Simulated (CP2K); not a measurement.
**PM6 run of CH3AlSSe (SMILES [AlH2][C](=S)[SeH])**

Aim: the vertical singlet–triplet gap of CH3AlSSe at PM6, from 2 runs. 

The results are computed with CP2K 2026.2.

3 further runs of the same task are left out: 2 that didn't finish, 1 set aside as unsound or not needed.

### Step 1. The system as given

CH3AlSSe: 7 atoms, total charge 0, spin state singlet. SMILES: `[AlH2][C](=S)[SeH]`. The shape comes from GFN2-xTB, which is rough for such elements, and wasn't checked as a minimum. This is one conformer, not always the lowest.

Bond lengths: Al1–C2 2.034 Å, Al1–S3 2.314 Å, C2–S3 1.703 Å, C2–Se4 1.848 Å, Al1–H5 1.533 Å, Al1–H6 1.534 Å, Se4–H7 1.460 Å. Some angles: Al1–C2–S3 75.9°, Al1–C2–Se4 165.9°, S3–C2–Se4 118.2°, C2–Al1–S3 45.6°, Al1–S3–C2 58.5°, C2–Al1–H5 115.9°, C2–Al1–H6 116.2°, S3–Al1–H5 114.9°, S3–Al1–H6 114.8°, C2–Se4–H7 93.9°.

### Step 2. A single-point energy at PM6

File gas.inp:

```
&GLOBAL
   PROJECT_NAME gas
   RUN_TYPE ENERGY
   PRINT_LEVEL MEDIUM
&END GLOBAL

&FORCE_EVAL
   METHOD QUICKSTEP
   &DFT
      &QS
         METHOD PM6
         EPS_DEFAULT 1.0E-10
         &SE
            &COULOMB
               CUTOFF [angstrom] 50
               RC_RANGE [angstrom] 0
            &END COULOMB
            &EXCHANGE
               CUTOFF [angstrom] 50
               RC_RANGE [angstrom] 0
            &END EXCHANGE
         &END SE
      &END QS
      &POISSON
         PERIODIC NONE
         POISSON_SOLVER ANALYTIC
      &END POISSON
      # self-consistent field
      &SCF
         SCF_GUESS ATOMIC
         EPS_SCF 1.0E-06
         MAX_SCF 100
         &DIAGONALIZATION
            ALGORITHM STANDARD
         &END DIAGONALIZATION
         &MIXING
            METHOD DIRECT_P_MIXING
            ALPHA 0.4
         &END MIXING
      &END SCF
      # extra output
      &PRINT
         &MOMENTS
            PERIODIC F
            REFERENCE COM
            MAX_MOMENT 1
         &END MOMENTS
         &MO ON
            ENERGIES T
            OCCUPATION_NUMBERS T
            NDIGITS 6
            &EACH
               QS_SCF 0
            &END EACH
            ADD_LAST NUMERIC
         &END MO
         &HIRSHFELD OFF
         &END HIRSHFELD
      &END PRINT
   &END DFT
   # atoms, cell and kinds
   &SUBSYS
      &CELL
         ABC 11.5 12.4 11.9
         PERIODIC NONE
      &END CELL
      &COORD
         UNIT bohr
         Al    -1.3482818     2.0891867     0.8816517
         C      0.7067576    -1.0476642     0.0394197
         S      0.8325188    -0.8694819     3.2507447
         Se     2.3943964    -3.6700749    -1.5326435
         H      0.0122643     4.6228937     0.5406695
         H     -4.2292827     1.7691427     0.8879256
         H      1.6316084    -2.8940022    -4.0677678
      &END COORD
      &TOPOLOGY
         &CENTER_COORDINATES
         &END CENTER_COORDINATES
      &END TOPOLOGY
   &END SUBSYS
&END FORCE_EVAL
```

Started as:

```sh
OMP_NUM_THREADS=1 cp2k.psmp gas.inp > gas.out
```

Standard output:

```text
CP2K| version string:                                       CP2K version 2026.2
[...]
 GLOBAL| Method name                                                        CP2K
[...]
 GLOBAL| Run type                                                         ENERGY
[...]
                             - Atoms:                                          7
[...]
                             - Spherical basis functions:                     29
[...]
 Number of electrons:                                                         22
[...]
     1 P_Mix/Diag. 0.40E+00    0.0     0.90556558       -15.1096195356 -1.51E+01
[...]
    21 DIIS/Diag.  0.25E-06    0.0     0.00000092       -19.3471418865 -9.09E-12
  *** SCF run converged in    21 steps ***
  Core-core repulsion energy [eV]:                            934.88941055558485
  Core Hamiltonian energy [eV]:                              -797.28981554218728
  Two-electron integral energy [eV]:                        -1328.12419882583163
  Electronic energy [eV]:                                   -1461.35191495510298
  Total energy [eV]:                                         -526.46250439951825
  Atomic reference energy [eV]:                               530.89148466644122
  Heat of formation [kcal/mol]:                               102.13471938402708
[...]
 SE_DIPOLE| Moment [Debye]         -0.36735698       0.77334390       2.01268263
 SE_DIPOLE| Derivative [a.u.]       0.00000000       0.00000000       0.00000000
 ENERGY| Total FORCE_EVAL ( QS ) energy [hartree]            -19.347141886452523
[...]
```

Run time: 0.97 s. Hardware: 1 thread of Intel Xeon 6975P-C (Granite Rapids), shared host; peak memory 0.19 GiB.

### Step 3. The triplet

File molecule.inp:

```
&global
    project molecule
    run_type ENERGY
    print_level MEDIUM
&end global

&force_eval
    method Quickstep
    &dft
        charge 0
        multiplicity 3
        lsd T
        &qs
            method PM6
            eps_default 1.0E-10
            &se
                &coulomb
                    cutoff [angstrom] 50
                    rc_range [angstrom] 0
                &end coulomb
                &exchange
                    cutoff [angstrom] 50
                    rc_range [angstrom] 0
                &end exchange
            &end se
        &end qs
        &poisson
            periodic NONE
            poisson_solver ANALYTIC
        &end poisson
        &scf
            scf_guess ATOMIC
            eps_scf 1.0E-06
            max_scf 40
            &ot ON
                minimizer CG
                preconditioner FULL_SINGLE_INVERSE
            &end ot
            &outer_scf
                eps_scf 1.0E-06
                max_scf 10
            &end outer_scf
        &end scf
        &print
            &moments
                periodic F
                reference COM
                max_moment 1
            &end moments
            &mo_cubes
                nlumo 3
                nhomo -1
                write_cube F
            &end mo_cubes
            &hirshfeld OFF
            &end hirshfeld
        &end print
    &end dft
    &subsys
        &cell
            abc [angstrom] 11.5 12.4 11.9
            periodic NONE
        &end cell
        &coord
            UNIT bohr
            Al    -1.3482818     2.0891867     0.8816517
            C      0.7067576    -1.0476642     0.0394197
            S      0.8325188    -0.8694819     3.2507447
            Se     2.3943964    -3.6700749    -1.5326435
            H      0.0122643     4.6228937     0.5406695
            H     -4.2292827     1.7691427     0.8879256
            H      1.6316084    -2.8940022    -4.0677678
        &end coord
        &topology
            &center_coordinates
            &end center_coordinates
        &end topology
    &end subsys
&end force_eval
```

Started as:

```sh
OMP_NUM_THREADS=1 cp2k.psmp molecule.inp > molecule.out
```

Standard output:

```text
CP2K| version string:                                       CP2K version 2026.2
[...]
 GLOBAL| Method name                                                        CP2K
[...]
 GLOBAL| Run type                                                         ENERGY
[...]
                             - Atoms:                                          7
[...]
                             - Spherical basis functions:                     29
[...]
 Number of electrons:                                                         12
[...]
     1 OT CG       0.80E-01    0.0     0.12424530       -15.9947746858 -1.60E+01
[...]
    16 OT CG       0.55E+00    0.0     0.00000053       -19.3140448514 -1.89E-10
  *** SCF run converged in    16 steps ***
  Core-core repulsion energy [eV]:                            934.88941055558485
  Core Hamiltonian energy [eV]:                              -801.23115068528034
  Two-electron integral energy [eV]:                        -1318.44029628638805
  Electronic energy [eV]:                                   -1460.45129882847436
  Total energy [eV]:                                         -525.56188827288952
  Atomic reference energy [eV]:                               530.89148466644122
  Heat of formation [kcal/mol]:                               122.90342229583032
[...]
 SE_DIPOLE| Moment [Debye]          0.20570021      -0.05893259       2.26406924
 SE_DIPOLE| Derivative [a.u.]       0.00000000       0.00000000       0.00000000
 *** WARNING in qs_scf_post_se.F:140 :: Printing of MO cube files not ***
 *** implemented for Semi-Empirical method.                           ***
 ENERGY| Total FORCE_EVAL ( QS ) energy [hartree]            -19.314044851352200
[...]
```

Wall time 3 s (1 thread of Intel Xeon 6975P-C (Granite Rapids), shared host); peak memory 0.19 GiB.

### Step 4. What came out

At PM6:

```
                                        quantity           value
                           singlet: total energy    -19.34714 Eh
                          singlet: dipole moment          2.19 D
                            singlet: HOMO energy        -8.93 eV
                      singlet: heat of formation  102.1 kcal/mol
                           triplet: total energy    -19.31404 Eh
                          triplet: dipole moment          2.27 D
                      triplet: heat of formation  122.9 kcal/mol
vertical energy of the triplet above the singlet        0.901 eV
```

At this shape the triplet lies 0.90 eV (20.8 kcal/mol) above the singlet.
